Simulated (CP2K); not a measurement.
# C2H9BSSi (SMILES BCSC[SiH3]), step by step, part 2 of 2

CP2K 2026.2. Earlier steps stand in the parts before.

### Step 3. A short trajectory at GFN1-xTB (LANGEVIN dynamics) (run 2)

molecule.xyz

```xyz
14

B      4.917258     8.565965     6.937513
C      5.091888     7.173162     6.264036
S      6.479428     6.206492     6.947911
C      6.512880     4.739114     5.803483
Si     8.072848     5.540824     5.087789
H      5.726721     9.020593     7.671948
H      3.943782     9.196116     6.687503
H      5.250951     7.335556     5.191440
H      4.176136     6.581479     6.343297
H      5.585129     4.697633     5.231616
H      6.545926     3.842719     6.424220
H      7.752248     6.775107     4.401245
H      9.102265     5.682723     6.096327
H      8.671950     4.675896     4.061940
```

qs.inp

```
&GLOBAL
 PROJECT_NAME qs
 RUN_TYPE MD
 PRINT_LEVEL LOW
 SEED 3277
&END GLOBAL
&FORCE_EVAL
 METHOD QS
 &DFT
  &QS
   METHOD XTB
   EPS_DEFAULT 1.0E-10
   &XTB
    GFN_TYPE 1
    CHECK_ATOMIC_CHARGES F
   &END XTB
  &END QS
  &POISSON
   PERIODIC NONE
   POISSON_SOLVER ANALYTIC
  &END POISSON
  &SCF
   SCF_GUESS ATOMIC
   EPS_SCF 1.0E-06
   MAX_SCF 100
   ADDED_MOS 2
   &DIAGONALIZATION
    ALGORITHM STANDARD
   &END DIAGONALIZATION
   &MIXING
    METHOD BROYDEN_MIXING
    ALPHA 0.4
    NBUFFER 8
   &END MIXING
   &SMEAR ON
    METHOD FERMI_DIRAC
    ELECTRONIC_TEMPERATURE [K] 300
   &END SMEAR
  &END SCF
  &PRINT
   &MOMENTS
    PERIODIC F
    REFERENCE COM
    MAX_MOMENT 1
   &END MOMENTS
   &MULLIKEN OFF
   &END MULLIKEN
   &HIRSHFELD OFF
   &END HIRSHFELD
  &END PRINT
 &END DFT
 &SUBSYS
  &CELL
   ABC 13.2 13.4 11.6
   PERIODIC NONE
  &END CELL
  &TOPOLOGY
   COORD_FILE_NAME molecule.xyz
   COORD_FILE_FORMAT XYZ
   &CENTER_COORDINATES
   &END CENTER_COORDINATES
  &END TOPOLOGY
 &END SUBSYS
&END FORCE_EVAL
&MOTION
 &MD
  ENSEMBLE LANGEVIN
  STEPS 30
  TIMESTEP 0.25
  TEMPERATURE 100
  &LANGEVIN
   GAMMA 0.01
  &END LANGEVIN
 &END MD
 &PRINT
  &TRAJECTORY
   &EACH
    MD 1
   &END EACH
  &END TRAJECTORY
  &FORCES ON
   &EACH
    MD 1
   &END EACH
  &END FORCES
  &RESTART OFF
  &END RESTART
  &RESTART_HISTORY OFF
  &END RESTART_HISTORY
 &END PRINT
&END MOTION
```

The run is started by

```bash
$ OMP_NUM_THREADS=1 cp2k.psmp -i qs.inp > qs.out 2>&1
```

Log:

```text
CP2K| version string:                                       CP2K version 2026.2
 CP2K| Input file name                                                    qs.inp

 GLOBAL| Basis set file name                                           BASIS_SET
 GLOBAL| Potential file name                                           POTENTIAL
 GLOBAL| Coordinate file name                                       molecule.xyz
 GLOBAL| Method name                                                        CP2K
 GLOBAL| Project name                                                         qs
 GLOBAL| Run type                                                             MD
 GLOBAL| FFT library                                                       FFTW3
 GLOBAL| Diagonalization library                                       ScaLAPACK
 GLOBAL| Global print level                                                  LOW
 GLOBAL| Total number of message passing processes                             1
 GLOBAL| Number of threads for this process                                    1
 GLOBAL| CPU model name                                                  UNKNOWN

 GENERATE|  Preliminary Number of Bonds generated:                             0
 GENERATE|  Achieved consistency in connectivity generation.

 TOTAL NUMBERS AND MAXIMUM NUMBERS

  Total number of            - Atomic kinds:                                   5
                             - Atoms:                                         14
                             - Shell sets:                                    30
                             - Shells:                                        30
                             - Primitive Cartesian functions:                216
                             - Cartesian basis functions:                     50
                             - Spherical basis functions:                     48

  Maximum angular momentum of the orbital basis functions:                     2

 SCF PARAMETERS         Density guess:                                    ATOMIC
                        --------------------------------------------------------
                        max_scf:                                             100
                        max_scf_history:                                       0
                        max_diis:                                              4
                        --------------------------------------------------------
                        eps_scf:                                        1.00E-06
                        eps_scf_history:                                0.00E+00
                        eps_diis:                                       1.00E-01
                        eps_eigval:                                     1.00E-05
                        --------------------------------------------------------
                        level_shift [a.u.]:                             0.000000
                        added MOs                                         2    0
                        --------------------------------------------------------
                        Mixing method:                            BROYDEN_MIXING
                                                charge density mixing in g-space
                        --------------------------------------------------------
                        Smear method:                                FERMI_DIRAC
                        Electronic temperature [K]:                        300.0
                        Electronic temperature [a.u.]:                  9.50E-04
                        Accuracy threshold:                             1.00E-10
                        --------------------------------------------------------
                        No outer SCF

 LD| Parameters for Langevin dynamics
 LD| Gamma [1/fs]                                                      1.000E-02
 LD| Noisy Gamma [1/fs]                                                0.000E+00
 LD| Shadow Gamma [1/fs]                                               0.000E+00
 LD| Variance [a.u.]                                                   1.583E-06

 MD_PAR| Molecular dynamics protocol (MD input parameters)
 MD_PAR| Ensemble type                                                  LANGEVIN
 MD_PAR| Number of time steps                                                 30
 MD_PAR| Time step [fs]                                                 0.250000
 MD_PAR| Temperature [K]                                              100.000000
 MD_PAR| Temperature tolerance [K]                                      0.000000
 MD_PAR| Print MD information every                                    1 step(s)
 MD_PAR| File type   Print frequency [steps]                          File names
 MD_PAR| Coordinates          1                                     qs-pos-1.xyz
 MD_PAR| Velocities           1                                     qs-vel-1.xyz
 MD_PAR| Energies             1                                        qs-1.ener
 MD_PAR| Dump                20                                     qs-1.restart

 ROT| Rotational analysis information
 ROT| Principal axes and moments of inertia [a.u.]
 ROT|                           1                   2                   3
 ROT| Eigenvalues      4.96950361988E+05   2.03250497825E+06   2.14872735259E+06
 ROT|      x              0.675032822697      0.419315263791      0.607046454428
 ROT|      y             -0.625762754394      0.761261267112      0.170006642246
 ROT|      z             -0.390834573055     -0.494627124961      0.776268216378
 ROT| Number of rotovibrational vectors                                        6

[... 91 lines left out ...]
 TB_DIPOLE| Dipole type                                             non-periodic
[... 63 lines left out ...]
  Electronic entropic energy:                                  -0.00000000000000
[... 59 lines left out ...]
  Repulsive potential energy:                                   0.15710691981266
[... 14 lines left out ...]
 TB_DIPOLE| Derivative [a.u.]      -0.00003754      -0.00016097      -0.00000888
[... 67 lines left out ...]
 TB_DIPOLE| Dipole type                                             non-periodic
[... 58 lines left out ...]
  Electronic entropic energy:                                  -0.00000000000000
[... 68 lines left out ...]
  Repulsive potential energy:                                   0.15443070525332
[... 14 lines left out ...]
 TB_DIPOLE| Derivative [a.u.]      -0.00002283      -0.00016042      -0.00000630
[... 71 lines left out ...]
 TB_DIPOLE| Dipole type                                             non-periodic
[... 70 lines left out ...]
  Electronic entropic energy:                                  -0.00000000000000
[... 68 lines left out ...]
  Repulsive potential energy:                                   0.15226110019266
[... 14 lines left out ...]
 TB_DIPOLE| Derivative [a.u.]      -0.00002374      -0.00014585       0.00000628
[... 71 lines left out ...]
 TB_DIPOLE| Dipole type                                             non-periodic
[... 64 lines left out ...]
  Electronic entropic energy:                                  -0.00000000000000
[... 65 lines left out ...]
  Repulsive potential energy:                                   0.15095659183905
[... 14 lines left out ...]
 TB_DIPOLE| Derivative [a.u.]      -0.00003066      -0.00011915      -0.00000365
[... 66 lines left out ...]
 TB_DIPOLE| Dipole type                                             non-periodic
[... 64 lines left out ...]
  Electronic entropic energy:                                  -0.00000000000000
[... 78 lines left out ...]
  Repulsive potential energy:                                   0.15076911499379
[... 14 lines left out ...]
 TB_DIPOLE| Derivative [a.u.]      -0.00002931      -0.00009837       0.00003660
[... 81 lines left out ...]
 TB_DIPOLE| Dipole type                                             non-periodic
[... 64 lines left out ...]
  Electronic entropic energy:                                  -0.00000000000000
[... 73 lines left out ...]
  Repulsive potential energy:                                   0.15219753999125
[... 14 lines left out ...]
 TB_DIPOLE| Derivative [a.u.]      -0.00001328      -0.00009717       0.00005475
[... 70 lines left out ...]
 TB_DIPOLE| Dipole type                                             non-periodic
[... 61 lines left out ...]
  Electronic entropic energy:                                  -0.00000000000000
[... 59 lines left out ...]
  Repulsive potential energy:                                   0.15496923797018
[... 14 lines left out ...]
 TB_DIPOLE| Derivative [a.u.]      -0.00001584      -0.00006895       0.00004374
[... 69 lines left out ...]
 TB_DIPOLE| Dipole type                                             non-periodic
[... 66 lines left out ...]
  Electronic entropic energy:                                  -0.00000000000000
[... 55 lines left out ...]
  Repulsive potential energy:                                   0.15837285960415
[... 14 lines left out ...]
 TB_DIPOLE| Derivative [a.u.]      -0.00000975      -0.00005990       0.00004625
[... 68 lines left out ...]
 TB_DIPOLE| Dipole type                                             non-periodic
[... 66 lines left out ...]
  Electronic entropic energy:                                  -0.00000000000000
[... 69 lines left out ...]
  Repulsive potential energy:                                   0.16194802044685
[... 14 lines left out ...]
 TB_DIPOLE| Derivative [a.u.]      -0.00002326      -0.00003477       0.00004100
[... 69 lines left out ...]
 TB_DIPOLE| Dipole type                                             non-periodic
[... 66 lines left out ...]
  Electronic entropic energy:                                  -0.00000000000000
[... 65 lines left out ...]
  Repulsive potential energy:                                   0.16474795720197
[... 14 lines left out ...]
 TB_DIPOLE| Derivative [a.u.]      -0.00004601      -0.00002840       0.00000241
[... 3 lines left out ...]
 MD| ***************************************************************************
 MD| Step number                                                              29
 MD| Time [fs]                                                          7.250000
 MD| Conserved quantity [hartree]                            -0.159894033768E+02
 MD| ---------------------------------------------------------------------------
 MD|                                          Instantaneous             Averages
 MD| CPU time per MD step [s]                      0.033556             0.038386
 MD| Energy drift per atom [K]           0.353725151113E+02   0.180919384610E+02
 MD| Potential energy [hartree]         -0.159926810640E+02  -0.159948128408E+02
 MD| Kinetic energy [hartree]            0.327768724136E-02   0.464640759264E-02
 MD| Temperature [K]                              57.500585            81.512096
 MD| ***************************************************************************
 MD| Estimated peak process memory after this step [MiB]                     155

 --------------------------
 MD STEP:           30 / 30
 --------------------------

 Extrapolation method: ASPC

 Number of electrons:                                                         30
 Number of occupied orbitals:                                                 15
 Number of molecular orbitals:                                                17

 Number of orbital functions:                                                 48
 Number of independent orbital functions:                                     48

 SCF WAVEFUNCTION OPTIMIZATION

  Step     Update method      Time    Convergence         Total energy    Change
  ------------------------------------------------------------------------------
     1 NoMix/Diag. 0.40E+00    0.0     0.00057727       -15.9924385094 -1.60E+01
     2 Mixing/Diag.0.40E+00    0.0     0.12424199       -15.9940892167 -1.65E-03
     3 Broy./Diag. 0.40E+00    0.0     0.12130695       -15.9951566602 -1.07E-03
     4 Broy./Diag. 0.40E+00    0.0     0.00143310       -15.9930543493  2.10E-03
     5 Broy./Diag. 0.40E+00    0.0     0.00134972       -15.9929523209  1.02E-04
     6 Broy./Diag. 0.40E+00    0.0     0.00419945       -15.9928817472  7.06E-05
     7 Broy./Diag. 0.40E+00    0.0     0.00009177       -15.9925479444  3.34E-04
     8 Broy./Diag. 0.40E+00    0.0     0.00077421       -15.9924885687  5.94E-05
     9 Broy./Diag. 0.40E+00    0.0     0.00008289       -15.9924514753  3.71E-05
    10 Broy./Diag. 0.40E+00    0.0     0.00025662       -15.9924420270  9.45E-06
    11 Broy./Diag. 0.40E+00    0.0     0.00000137       -15.9924422617 -2.35E-07
    12 Broy./Diag. 0.40E+00    0.0     0.00001935       -15.9924426055 -3.44E-07
    13 Broy./Diag. 0.40E+00    0.0     0.00001173       -15.9924429303 -3.25E-07
    14 Broy./Diag. 0.40E+00    0.0     0.00002041       -15.9924431156 -1.85E-07
    15 Broy./Diag. 0.40E+00    0.0     0.00003897       -15.9924427150  4.01E-07
    16 Broy./Diag. 0.40E+00    0.0     0.00001018       -15.9924390081  3.71E-06
    17 Broy./Diag. 0.40E+00    0.0     0.00001413       -15.9924383408  6.67E-07
    18 Broy./Diag. 0.40E+00    0.0     0.00000072       -15.9924386569 -3.16E-07

  *** SCF run converged in    18 steps ***

  Core Hamiltonian energy:                                    -16.15855906143431
  Repulsive potential energy:                                   0.16541056875472
  Electronic energy:                                            0.00546826485835
  DFTB3 3rd order energy:                                       0.00082373392362
  Dispersion energy:                                           -0.00558216298295
  Correction for halogen bonding:                               0.00000000000000
  Electronic entropic energy:                                  -0.00000000000000
  Fermi energy:                                                -0.32805252233957

  Total energy:                                               -15.99243865688057
  Total energy (extrapolated to T->0):                        -15.99243865688057

 TB_DIPOLE| Dipole type                                             non-periodic
 TB_DIPOLE| Ref. Point [Bohr]      12.57286979      12.11907017      11.46312161
 TB_DIPOLE| Moment [a.u.]          -0.78006014       0.14947641       0.11330700
 TB_DIPOLE| Moment [Debye]         -1.98271492       0.37993110       0.28799763
 TB_DIPOLE| Derivative [a.u.]      -0.00005645      -0.00002869      -0.00000768

 ENERGY| Total FORCE_EVAL ( QS ) energy [hartree]            -15.992438705127245

 MD| ***************************************************************************
 MD| Step number                                                              30
 MD| Time [fs]                                                          7.500000
 MD| Conserved quantity [hartree]                            -0.159893331875E+02
 MD| ---------------------------------------------------------------------------
 MD|                                          Instantaneous             Averages
 MD| CPU time per MD step [s]                      0.034638             0.038261
 MD| Energy drift per atom [K]           0.369556578385E+02   0.187207291069E+02
 MD| Potential energy [hartree]         -0.159924387051E+02  -0.159947337030E+02
 MD| Kinetic energy [hartree]            0.310551764801E-02   0.459504459448E-02
 MD| Temperature [K]                              54.480208            80.611033
 MD| ***************************************************************************
 MD| Estimated peak process memory after this step [MiB]                     155

 MEMORY| Estimated peak process memory [MiB]                                 155

 -------------------------------------------------------------------------------
 -                                                                             -
 -                                T I M I N G                                  -
 -                                                                             -
 -------------------------------------------------------------------------------
 SUBROUTINE                       CALLS  ASD         SELF TIME        TOTAL TIME
                                MAXIMUM       AVERAGE  MAXIMUM  AVERAGE  MAXIMUM
 CP2K                                 1  1.0    0.005    0.005    1.215    1.215
 qs_mol_dyn_low                       1  2.0    0.003    0.003    1.151    1.151
 qs_forces                           31  4.0    0.002    0.002    1.090    1.090
 velocity_verlet                     30  3.0    0.004    0.004    1.027    1.027
 qs_energies                         31  5.0    0.001    0.001    1.000    1.000
 scf_env_do_scf                      31  6.0    0.001    0.001    0.817    0.817
 scf_env_do_scf_inner_loop          610  6.9    0.026    0.026    0.816    0.816
 qs_scf_new_mos                     610  7.9    0.004    0.004    0.607    0.607
 cp_dbcsr_plus_fm_fm_t              672  9.8    0.005    0.005    0.349    0.349
 calculate_dm_sparse                641  8.9    0.003    0.003    0.335    0.335
 dbcsr_multiply_generic             812 10.9    0.018    0.018    0.298    0.298
 eigensolver                        611  8.9    0.026    0.026    0.188    0.188
 cp_fm_syevd                        641 10.0    0.143    0.143    0.144    0.144
 make_m2s                          1624 11.9    0.009    0.009    0.140    0.140
 qs_ks_update_qs_env                610  7.9    0.002    0.002    0.133    0.133
 -------------------------------------------------------------------------------

 -------------------------------------------------------------------------------
```

Wall time 1.4 s (1 thread of Arm Neoverse V2, shared host).

The path in brief:

```tsv
step	potential energy change (eV)	largest force (eV/Å)	temperature (K)
0	0.0000	0.0148	100
2	0.0019	0.1963	100
4	0.0074	0.3583	99
6	0.0158	0.5043	97
8	0.0259	0.6394	89
10	0.0362	0.7503	88
12	0.0453	0.8342	83
14	0.0525	0.9004	82
16	0.0572	0.9398	82
18	0.0604	0.9402	80
20	0.0641	0.9190	78
22	0.0699	0.8862	75
24	0.0783	0.8366	69
26	0.0893	0.9254	63
28	0.1020	1.0935	57
30	0.1152	1.2344	54
```

### Step 4. Results

What follows sums up all 2 parts.

| quantity | value |
| --- | --- |
| run 1, GFN1-xTB: total energy at the end | -15.99667 Eh |
| run 1, GFN1-xTB: dipole moment (from atomic charges alone) | 2.09 D |
| run 1, GFN1-xTB: dispersion energy | -14.65 kJ/mol |
| run 2, GFN1-xTB: potential energy of the last frame | -15.99244 Eh |

**Reading.** The dipole (run 1, GFN1-xTB) comes from point charges on the atoms alone, without atomic dipoles, so it is partial. The run spans only 8 fs, so it is not equilibrated: the temperature averages 71 K over its second half, against 100 K at the start, as kinetic energy flows into the vibrations of a start near a minimum.
